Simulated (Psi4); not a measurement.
# B3N3H6 (borazine): a chain of runs, part 2 of 3

Psi4 1.11.

### Step 4. The doublet cation: a geometry optimisation at UB3LYP/def2-SVPD (density fitting) (run 3)

Input file b3h6n3.in:

```
memory 1600 MB

molecule {
  1 2
  B
  N 1 r2
  B 2 r3 1 a3
  N 3 r4 2 a4 1 d4
  B 4 r5 3 a5 2 d5
  N 5 r6 4 a6 3 d6
  H 1 r7 2 a7 3 d7
  H 2 r8 3 a8 4 d8
  H 3 r9 2 a9 8 d9
  H 4 r10 3 a10 9 d10
  H 5 r11 6 a11 1 d11
  H 6 r12 5 a12 11 d12

  r2 = 1.431362
  r3 = 1.431303
  a3 = 122.85071
  r4 = 1.431341
  a4 = 117.15483
  d4 = 0.00244
  r5 = 1.431383
  a5 = 122.84027
  d5 = -0.00101
  r6 = 1.43136
  a6 = 117.16087
  d6 = 0.00117
  r7 = 1.202618
  a7 = 121.42273
  d7 = 179.99961
  r8 = 1.010897
  a8 = 118.57604
  d8 = -179.9973
  r9 = 1.202597
  a9 = 121.41842
  d9 = 0.0015
  r10 = 1.01088
  a10 = 118.58034
  d10 = 0.00156
  r11 = 1.202589
  a11 = 121.41809
  d11 = 179.9972
  r12 = 1.010889
  a12 = 118.58208
  d12 = 0.00038
  symmetry c1
}

set globals {
  basis def2-SVPD
  reference uks
  geom_maxiter 50
}

result = opt('b3lyp')
```

The run is started by

```
$ psi4 b3h6n3.in b3h6n3.out -n 1
```

b3h6n3.out:

```text
Psi4 1.11 release

gradient() will perform analytic gradient computation.

   => Loading Basis Set <=

    Name: DEF2-SVPD
    Role: ORBITAL
    Keyword: BASIS

         ---------------------------------------------------------
                                   SCF
                              UKS Reference
                        1 Threads,   1525 MiB Core
         ---------------------------------------------------------

  ==> Geometry <==

    Molecular point group: c1
    Full point group: C1

    Geometry (in Angstrom), charge = 1, multiplicity = 2:

       Center              X                  Y                   Z               Mass
    ------------   -----------------  -----------------  -----------------  -----------------
         B           -0.000038984166     1.238538935659    -0.756791500658    11.009305360000
         N           -0.000038984166     1.238538935659     0.674570499342    14.003074004430
         B           -0.000038984166     0.036120132775     1.450983598330    11.009305360000
[... 8 lines of this table left out ...]
         H            0.000063720052    -0.060213950629    -2.420585862217     1.007825032230

  Running in c1 symmetry.

  Rotational constants: A =      0.17546  B =      0.17544  C =      0.08772 [cm^-1]
  Rotational constants: A =   5260.08106  B =   5259.55411  C =   2629.90879 [MHz]
  Nuclear repulsion =  197.553692063220069

  Charge       = 1
  Multiplicity = 2
  Electrons    = 41
  Nalpha       = 21
  Nbeta        = 20

  ==> Algorithm <==

  SCF Algorithm Type is DF.
  DIIS enabled.
  MOM disabled.
  Fractional occupation disabled.
  Guess Type is SAD.
  Energy threshold   = 1.00e-08
  Density threshold  = 1.00e-08
  Integral threshold = 1.00e-12

  ==> Primary Basis <==

  Basis Set: DEF2-SVPD
    Blend: DEF2-SVPD
    Number of shells: 72
    Number of basis functions: 168
    Number of Cartesian functions: 180
    Spherical Harmonics?: true
    Max angular momentum: 2

  ==> DFT Potential <==

   => LibXC <=

    Version 7.1.2

   => Composite Functional: B3LYP <=

    B3LYP Hyb-GGA Exchange-Correlation Functional

    Deriv               =              1
    GGA                 =           TRUE
    Meta                =          FALSE

    Exchange Hybrid     =           TRUE
    MP2 Hybrid          =          FALSE

   => Exchange Functionals <=

    0.0800   Slater exchange
    0.7200         Becke 88

   => Exact (HF) Exchange <=

    0.2000               HF

   => Correlation Functionals <=

    0.1900   Vosko, Wilk & Nusair (VWN5_RPA)
    0.8100   Lee, Yang & Parr

   => LibXC Density Thresholds  <==

    XC_HYB_GGA_XC_B3LYP:  1.00E-15

   => Molecular Quadrature <=

    Radial Scheme          =       TREUTLER
    Pruning Scheme         =           NONE
    Nuclear Scheme         =       TREUTLER

    Blocking Scheme        =         OCTREE
    BS radius alpha        =              1
    Pruning alpha          =              1
    Radial Points          =             75
    Spherical Points       =            302
    Total Points           =         256222
    Total Blocks           =           1913
    Max Points             =            256
    Max Functions          =            167
    Weights Tolerance      =       1.00E-15

   => Loading Basis Set <=

    Name: (DEF2-SVPD AUX)
    Role: JKFIT
    Keyword: DF_BASIS_SCF

  ==> Integral Setup <==

  DFHelper Memory: AOs need 0.126 GiB; user supplied 0.126 GiB.
  SCF_SUBTYPE=INCORE selected. In-core MEM_DF algorithm will be used.
  Using in-core AOs.

  ==> MemDFJK: Density-Fitted J/K Matrices <==

    J tasked:                   Yes
    K tasked:                   Yes
    wK tasked:                   No
    Memory [MiB]:               129
    Algorithm:                 Core
    Schwarz Cutoff:           1E-12
    Mask sparsity (%):       0.6094
    Fitting Condition:        1E-10

   => Auxiliary Basis Set <=

  Basis Set: (DEF2-SVPD AUX)
    Blend: DEF2-UNIVERSAL-JKFIT
    Number of shells: 186
    Number of basis functions: 564
    Number of Cartesian functions: 666
    Spherical Harmonics?: true
    Max angular momentum: 4

  Cached 50.0% of DFT collocation blocks in 0.551 [GiB].

  Minimum eigenvalue in the overlap matrix is 1.8688981905E-05.
  Reciprocal condition number of the overlap matrix is 1.6702602352E-06.
    Using symmetric orthogonalization.

  ==> Pre-Iterations <==

  SCF Guess: Superposition of Atomic Densities via on-the-fly atomic UHF (no occupation information).

   -------------------------
    Irrep   Nso     Nmo
   -------------------------
     A        168     168
   -------------------------
    Total     168     168
   -------------------------

  ==> Iterations <==

                           Total Energy        Delta E     RMS |[F,P]|

[... 3 lines left out ...]
   @DF-UKS iter   3:  -242.08265959081399   -1.50118e+00   2.09310e-03 DIIS/ADIIS
[... 3 lines left out ...]
   @DF-UKS iter   7:  -242.14950396115009   -3.23706e-03   2.26179e-04 DIIS/ADIIS
[... 3 lines left out ...]
   @DF-UKS iter  11:  -242.15033225499550   -1.03731e-06   4.87270e-06 DIIS
[... 3 lines left out ...]
   @DF-UKS iter  15:  -242.15033323575432   -1.65298e-07   3.30908e-06 DIIS
[... 3 lines left out ...]
   @DF-UKS iter  19:  -242.15033544736778   -1.20785e-07   3.79747e-07 DIIS
[... 3 lines left out ...]
  Energy and wave function converged.
[... 11 lines left out ...]
   @S   Expected:                5.000000000E-01
[... 53 lines left out ...]
    Nuclear Repulsion Energy =            197.5536920632200690
[... 3 lines left out ...]
    Empirical Dispersion Energy =           0.0000000000000000
[... 26 lines left out ...]
 Dipole Y            :         -0.0107837            0.0001621           -0.0106216
[... 124 lines left out ...]
	Measures of convergence in internal coordinates in au.
[... 176 lines left out ...]
                           Total Energy        Delta E     RMS |[F,P]|
[... 4 lines left out ...]
   @DF-UKS iter   3:  -242.15754405578957   -9.88244e-03   1.45018e-04 DIIS/ADIIS
[... 3 lines left out ...]
   @DF-UKS iter   7:  -242.15788128049076   -2.42322e-06   1.44223e-06 DIIS
[... 3 lines left out ...]
   @DF-UKS iter  11:  -242.15788136353498   -1.09242e-09   4.81813e-08 DIIS
[... 3 lines left out ...]
   @DF-UKS iter  15:  -242.15788136384134   -3.81704e-11   1.11261e-08 DIIS
[... 11 lines left out ...]
   @S^2 Expected:                7.500000000E-01
[... 4 lines left out ...]
    Final Occupation by Irrep:
[... 12 lines left out ...]
    Two-Electron Energy =                 295.0699895117149367
[... 3 lines left out ...]
    Total Energy =                       -242.1578813638493557
[... 68 lines left out ...]
    Weights Tolerance      =       1.00E-15
[... 56 lines left out ...]
	  Convergence Criteria     1.00e-06 *    3.00e-04 *             o    1.20e-03 *             o
[... 130 lines left out ...]
   @DF-UKS iter   1:  -242.15851330618500   -2.50758e-02   1.45459e-04 DIIS/ADIIS
[... 3 lines left out ...]
   @DF-UKS iter   5:  -242.15892707857401   -7.83538e-06   9.66991e-06 DIIS
[... 3 lines left out ...]
   @DF-UKS iter   9:  -242.15892962241287   -1.28927e-09   1.91385e-07 DIIS
[... 3 lines left out ...]
   @DF-UKS iter  13:  -242.15892962305219   -3.63798e-12   7.27100e-09 DIIS
[... 11 lines left out ...]
   @S^2 Observed:                7.609468579E-01
[... 10 lines left out ...]
  @DF-UKS Final Energy:  -242.15892962305219
[... 6 lines left out ...]
    DFT Exchange-Correlation Energy =     -28.2708631857865882
[... 26 lines left out ...]
 Dipole X            :          0.0000198            0.0000017            0.0000215
[... 92 lines left out ...]
	                                 ==> Convergence Check <==
[... 116 lines left out ...]
    Weights Tolerance      =       1.00E-15
[... 34 lines left out ...]
   @DF-UKS iter   2:  -242.15901299971165    1.51675e-05   5.16607e-05 DIIS
[... 3 lines left out ...]
   @DF-UKS iter   6:  -242.15905258772023   -1.84883e-07   1.05586e-06 DIIS
[... 3 lines left out ...]
   @DF-UKS iter  10:  -242.15905262217785   -8.57483e-11   2.75683e-08 DIIS
[... 11 lines left out ...]
   @S^2 Expected:                7.500000000E-01
[... 4 lines left out ...]
    Final Occupation by Irrep:
[... 12 lines left out ...]
    Two-Electron Energy =                 294.7200663033531214
[... 3 lines left out ...]
    Total Energy =                       -242.1590526221930304
[... 68 lines left out ...]
    Weights Tolerance      =       1.00E-15
[... 56 lines left out ...]
	  Convergence Criteria     1.00e-06 *    3.00e-04 *             o    1.20e-03 *             o
[... 130 lines left out ...]
   @DF-UKS iter   1:  -242.15906062152663    8.14929e-04   9.88625e-06 DIIS
[... 3 lines left out ...]
   @DF-UKS iter   5:  -242.15906289620324   -4.35140e-08   7.55735e-07 DIIS
[... 3 lines left out ...]
   @DF-UKS iter   9:  -242.15906291328290   -2.71427e-11   2.09255e-08 DIIS
[... 11 lines left out ...]
   @S^2 Expected:                7.500000000E-01
[... 44 lines left out ...]
    Final Occupation by Irrep:
[... 12 lines left out ...]
    Two-Electron Energy =                 294.7107103712232288
[... 3 lines left out ...]
    Total Energy =                       -242.1590629132908532
[... 22 lines left out ...]
 L = 1.  Multiply by 2.5417464519 to convert [e a0] to [Debye]
 Dipole X            :          0.0000215            0.0000008            0.0000223
 Dipole Y            :         -0.0252054           -0.0045977           -0.0298031
 Dipole Z            :         -0.3933632           -0.0707212           -0.4640844
 Magnitude           :                                                    0.4650404

 ------------------------------------------------------------------------------------

	total time  =         19 seconds =       0.32 minutes

         ------------------------------------------------------------
                                   SCF GRAD
         ------------------------------------------------------------

  ==> Geometry <==

    Molecular point group: c1
    Full point group: C1

    Geometry (in Angstrom), charge = 1, multiplicity = 2:

       Center              X                  Y                   Z               Mass
    ------------   -----------------  -----------------  -----------------  -----------------
         B           -0.000018388670     1.288822933448    -0.792069531362    11.009305360000
         N           -0.000018388670     1.288822933448     0.608062861111    14.003074004430
         B           -0.000018388670     0.091691964035     1.444565068356    11.009305360000
[... 8 lines of this table left out ...]
         H            0.000062849360    -0.153254680680    -2.416046818901     1.007825032230

  Nuclear repulsion =  195.258625539716206

   => Molecular Quadrature <=

    Radial Scheme          =       TREUTLER
    Pruning Scheme         =           NONE
    Nuclear Scheme         =       TREUTLER

    Blocking Scheme        =         OCTREE
    BS radius alpha        =              1
    Pruning alpha          =              1
    Radial Points          =             75
    Spherical Points       =            302
    Total Points           =         256436
    Total Blocks           =           1931
    Max Points             =            256
    Max Functions          =            167
    Weights Tolerance      =       1.00E-15

  -Total Gradient:
     Atom            X                  Y                   Z
    ------   -----------------  -----------------  -----------------
       1        0.000000110120    -0.000127494014    -0.000241998970
       2       -0.000000027065    -0.000046527039    -0.000102618476
       3       -0.000000314084     0.000019677265     0.000267437832
[... 8 lines of this table left out ...]
      12       -0.000000075394    -0.000000001532     0.000003278261

	total time  =          4 seconds =       0.07 minutes

    			-----------------------------------------

    			 OPTKING 3.0: for geometry optimizations

    			        with contributions from

    			-----------------------------------------

	                            ===> Fragment 1 <==

	 Z (Atomic Numbers)          Masses                          Geom
	       5.000000            11.009305         -0.00003475  2.43552237 -1.49679449
	       7.000000            14.003074         -0.00003475  2.43552237  1.14907227
	       5.000000            11.009305         -0.00003475  0.17327270  2.72983235
[... 8 lines of this table left out ...]
	       1.000000             1.007825          0.00011877 -0.28960937 -4.56566679

	 - Coordinate -           - BOHR/RAD -       - ANG/DEG -
	 R(1,2)           =         2.645867           1.400132
	 R(1,6)           =         2.840342           1.503044
	 R(1,7)           =         2.245142           1.188078
[... 50 lines of this table left out ...]
	 D(11,5,6,12)     =        -0.000039          -0.002222

	        --- Internal Coordinate Step in ANG or DEG, aJ/ANG or AJ/DEG ---
	-------------------------------------------------------------------------------
	           Coordinate      Previous         Force          Change          New
	           ----------      --------        ------          ------        ------
	               R(1,2)       1.40013       -0.00064       -0.00015       1.39998
	               R(1,6)       1.50304        0.00135        0.00038       1.50343
	               R(1,7)       1.18808       -0.00005       -0.00001       1.18807
[... 50 lines of this table left out ...]
	         D(11,5,6,12)      -0.00222       -0.00000       -0.00025      -0.00247
	-------------------------------------------------------------------------------

	                                 ==> Convergence Check <==

	Measures of convergence in internal coordinates in au.

	Criteria marked as inactive (o), active & met (*), and active & unmet ( ).

	----------------------------------------------------------------------------------------------
	   Step    Total Energy     Delta E     Max Force     RMS Force      Max Disp      RMS Disp
	----------------------------------------------------------------------------------------------
	  Convergence Criteria     1.00e-06 *    3.00e-04 *             o    1.20e-03 *             o
	----------------------------------------------------------------------------------------------
	     5    -242.15906291   -1.03e-05      1.64e-04 *    5.13e-05 o    7.26e-04 *    2.80e-04 o  ~
	----------------------------------------------------------------------------------------------

Next Geometry in Ang
	Fragment 1 (Ang)

	    B  -0.0000190770   1.2890300582  -0.7917656936
	    N  -0.0000172494   1.2889638057   0.6082159071
	    B  -0.0000149083   0.0916688607   1.4442338928
[... 8 lines of this table left out ...]
	    H   0.0000645247  -0.1532623250  -2.4161945651

    Final optimized geometry and variables:
    Molecular point group: c1
    Full point group: C1

    Geometry (in Angstrom), charge = 1, multiplicity = 2:

    B
    N             1          r2
    B             2          r3      1          a3
    N             3          r4      2          a4      1          d4
    B             4          r5      3          a5      2          d5
    N             5          r6      4          a6      3          d6
    H             1          r7      2          a7      3          d7
    H             2          r8      3          a8      4          d8
    H             3          r9      2          a9      8          d9
    H             4         r10      3         a10      9         d10
    H             5         r11      6         a11      1         d11
    H             6         r12      5         a12     11         d12

    a10       =  116.9524212135
    a11       =  119.8908718274
    a12       =  117.2333882472
    a3        =  124.9441482970
    a4        =  117.3694811219
    a5        =  124.9469660330
    a6        =  113.5998461691
    a7        =  126.5115203076
    a8        =  116.9549543700
    a9        =  121.3195667011
    d10       =   -0.0014407991
    d11       =  179.9984477047
    d12       =   -0.0022215979
    d4        =    0.0015322510
    d5        =   -0.0016867629
    d6        =    0.0018762728
    d7        =  179.9986651592
    d8        = -179.9993862562
    d9        =    0.0013238250
    r10       =    1.0171093250
    r11       =    1.1880760722
    r12       =    1.0241781892
    r2        =    1.4001323925
    r3        =    1.4604309298
    r4        =    1.4605694510
    r5        =    1.4001617106
    r6        =    1.5029262321
    r7        =    1.1880781876
    r8        =    1.0171027557
    r9        =    1.1891042171

    Psi4 run time: 0:02:33.14

[set-up sections that repeat, and orbital energies of the middle runs, are left out above]
```

On the terminal:

```text
Optimizer: Optimization complete!
```

Run time: 2.6 min. Hardware: 1 thread of Intel Xeon 6975P-C (Granite Rapids), shared host; peak memory 1.1 GiB.

Steps, from the record of the run:

| step | energy from the first frame kept (eV) | largest force (eV/Å) |
| --- | --- | --- |
| 0 | 0.0000 | 2.7832 |
| 1 | -0.2053 | 0.9734 |
| 2 | -0.2339 | 0.2471 |
| 3 | -0.2372 | 0.0826 |
| 4 | -0.2375 | 0.0149 |

After the run. Bond lengths: B1–N2 1.400 Å, N2–B3 1.460 Å, B3–N4 1.461 Å, N4–B5 1.400 Å, B1–N6 1.503 Å, B5–N6 1.503 Å, B1–H7 1.188 Å, N2–H8 1.017 Å, B3–H9 1.189 Å, N4–H10 1.017 Å, B5–H11 1.188 Å, N6–H12 1.024 Å. Some angles: B1–N2–B3 124.9°, N2–B1–N6 113.6°, N2–B3–N4 117.4°, B3–N4–B5 124.9°, N4–B5–N6 113.6°, B1–N6–B5 125.5°, B1–N2–H8 118.1°, B3–N2–H8 117.0°, N2–B1–H7 126.5°, N6–B1–H7 119.9°.

### Step 5. The doublet anion: a single-point energy at UB3LYP/def2-SVPD (density fitting) (run 4)

Input file input.inp:

```
memory 1.6 GB

molecule {
  -1 2
  B     -1.37760468    -2.32237514     0.48159670
  N      0.99531308    -1.81635940     1.67725288
  B      2.40188159     0.45302404     1.24452827
  N      1.33871411     2.25677708    -0.46787540
  B     -1.02428258     1.86930763    -1.72593600
  N     -2.33409144    -0.44019280    -1.20924331
  H     -2.51894256    -4.24665491     0.88071064
  H      1.70867146    -3.11832023     2.87947396
  H      4.39196351     0.82814413     2.27577638
  H      2.29815263     3.87422768    -0.80332069
  H     -1.87300016     3.41813095    -3.15609963
  H     -4.00694693    -0.75574305    -2.07598320
  units bohr
  symmetry c1
}

set {
  basis     def2-SVPD
  reference uks
}

E = energy("b3lyp")
```

The run is started by

```
$ psi4 -i input.inp -o input.out -n 1
```

input.out (excerpt; [...] marks lines left out):

```text
[...]
  Running in c1 symmetry.
[...]
  Nuclear repulsion =  197.553685462217032
[...]
  Multiplicity = 2
[...]
  Nalpha       = 22
  Nbeta        = 21
[...]
    Number of basis functions: 168
[...]
   @DF-UKS iter   1:  -241.64511515381551    1.27971e-01   7.51017e-03 ADIIS/DIIS
[...]
   @DF-UKS iter  14:  -242.47774497077606   -5.50708e-08   2.13239e-07 DIIS
[...]
   @S^2 Observed:                7.501090818E-01
[...]
  @DF-UKS Final Energy:  -242.47774497077606
   => Energetics <=
    Nuclear Repulsion Energy =            197.5536854622170324
    One-Electron Energy =                -724.0690953833186541
    Two-Electron Energy =                 312.6763604372886221
    DFT Exchange-Correlation Energy =     -28.6386954869630408
    Empirical Dispersion Energy =           0.0000000000000000
    VV10 Nonlocal Energy =                  0.0000000000000000
    Total Energy =                       -242.4777449707760582
[...]
```

It took 27 s on 1 thread of Intel Xeon 6975P-C (Granite Rapids), shared host; peak memory 0.9 GiB.

(Part 2 of 3 ends here.)
